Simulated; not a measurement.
# CH5FO2Si: vertical energies of changing the electron count in Python

What does it cost to change the electron count of CH5FO2Si? The task is vertical energies of changing the electron count, for CH5FO2Si.

Computed with an electronic-structure code, driven from Python. Level of theory: B3LYP+D4/def2-SVPD.

**1. Starting point**

Bond lengths: O1–C2 1.402 Å, C2–Si3 1.877 Å, Si3–O4 1.718 Å, Si3–F5 1.576 Å, O1–H6 1.051 Å, C2–H7 1.111 Å, C2–H8 1.066 Å, Si3–H9 1.550 Å, O4–H10 0.985 Å. Angles: O1–C2–Si3 118.1°, O1–C2–H7 105.4°, O1–C2–H8 110.1°, Si3–C2–H7 107.9°, Si3–C2–H8 107.7°, H7–C2–H8 107.2°, C2–O1–H6 105.5°, C2–Si3–O4 114.3°, C2–Si3–F5 107.9°, C2–Si3–H9 111.2°, O4–Si3–F5 107.7°, O4–Si3–H9 106.7°, F5–Si3–H9 108.9°, Si3–O4–H10 106.8°.

No structure file is read: the coordinates are typed or built in the script.

**2. Script**

File ch5fo2si_ip.py:

```python
"""Vertical ionisation energy and electron affinity of CH5FO2Si."""

import logging
import sys

import dft as az

logging.basicConfig(stream=sys.stdout, format="[%(levelname)s] %(message)s")
logger = logging.getLogger("dft_job")
logger.setLevel(logging.INFO)


def energy(molecule, charge=0, unpaired=0):
    calc = (
        molecule.calculation()
        .basis(gaussian="def2-SVPD")
        .functional("b3lyp", dispersion="d4")
    )
    if charge:
        calc = calc.charge(charge)
    if unpaired:
        calc = calc.spin("collinear", total=unpaired)
    return calc.run().report["free_energy_ev"]

GEOMETRY = """
O    -1.21330   -1.16070   -0.80260
C    -0.36240   -0.94520    0.29100
Si    0.55810    0.68730    0.38660
O     1.61400    0.98110   -0.93620
F    -0.50980    1.84580    0.41240
H    -1.96560   -0.43130   -0.72120
H     0.39100   -1.76050    0.24270
H    -0.90100   -1.06640    1.20270
H     1.41970    0.76920    1.67190
H     1.05260    1.02950   -1.74440
"""


def main() -> None:
    ch5fo2si = az.Crystal.molecule()
    for line in GEOMETRY.strip().splitlines():
        symbol, *xyz = line.split()
        ch5fo2si = ch5fo2si.atom(symbol, [float(v) for v in xyz])

    # total-energy differences at one geometry
    parent = energy(ch5fo2si, 0, 0)
    cation = energy(ch5fo2si, 1, 1)
    logger.info(f"E(N)   = {parent:.5f} eV")
    logger.info(f"E(N-1) = {cation:.5f} eV  (1 unpaired)")
    logger.info(f"vertical ionisation energy {cation - parent:.3f} eV")
    anion = energy(ch5fo2si, -1, 1)
    logger.info(f"E(N+1) = {anion:.5f} eV  (1 unpaired)")
    logger.info(f"vertical electron affinity {parent - anion:.3f} eV" + ("" if anion < parent else " (unbound in this basis)"))
    logger.info(f"fundamental gap IP - EA = {cation + anion - 2 * parent:.3f} eV")


if __name__ == "__main__":
    main()
```

**3. Launch**

Launch:

```sh
$ python ch5fo2si_ip.py
```

The log of the run:

```text
[INFO] E(N)   = -15802.36950 eV
[INFO] E(N-1) = -15792.24014 eV  (1 unpaired)
[INFO] vertical ionisation energy 10.129 eV
[INFO] E(N+1) = -15801.55137 eV  (1 unpaired)
[INFO] vertical electron affinity -0.818 eV (unbound in this basis)
[INFO] fundamental gap IP - EA = 10.947 eV
```

Wall time 30 s (1 thread of Arm Neoverse V2, shared host); peak memory 0.52 GiB.

**4. Run by run**

From the records of these 3 runs:

```tsv
run	system	unpaired or total moment	energy (eV)	<S²>	SCF cycles	CPU time (s)
1	CH5FO2Si	not set	-15802.3695	0.00	16	4.5
2	CH5FO2Si, charge +1	1	-15792.2401	0.76	22	10
3	CH5FO2Si, charge -1	1	-15801.5514	0.75	32	15
```

Totals carry meaning only in balanced differences at one level of theory.

**5. Outcome**

| quantity | value |
| --- | --- |
| vertical ionisation energy | 10.129 eV |
| vertical electron affinity | -0.818 eV |
| runs compared | 3 |

**Reading.** The ionisation energy is a difference of two total energies at the neutral geometry. The added electron isn't bound in this basis, so the negative affinity reflects the basis as much as the molecule. At this unrelaxed geometry removing an electron costs 10.13 eV and an added one is unbound in this basis (by 0.82 eV). Caveats:
- The geometry is a force-field or estimated start, not a minimum of this method, and the basis set is short of its limit. All parts are taken at fixed geometry, without zero-point energy. At an unrelaxed start these energies can be a whole eV from those at the minimum, and a small affinity can change sign.
- b3lyp holds the VWN-RPA fit, as in Gaussian; the form of ORCA and Turbomole is b3lyp5.
- A negative electron affinity means that the anion is unbound here; its size hangs on the basis and tends to about zero as the basis grows, and so does its part in any gap built on it.
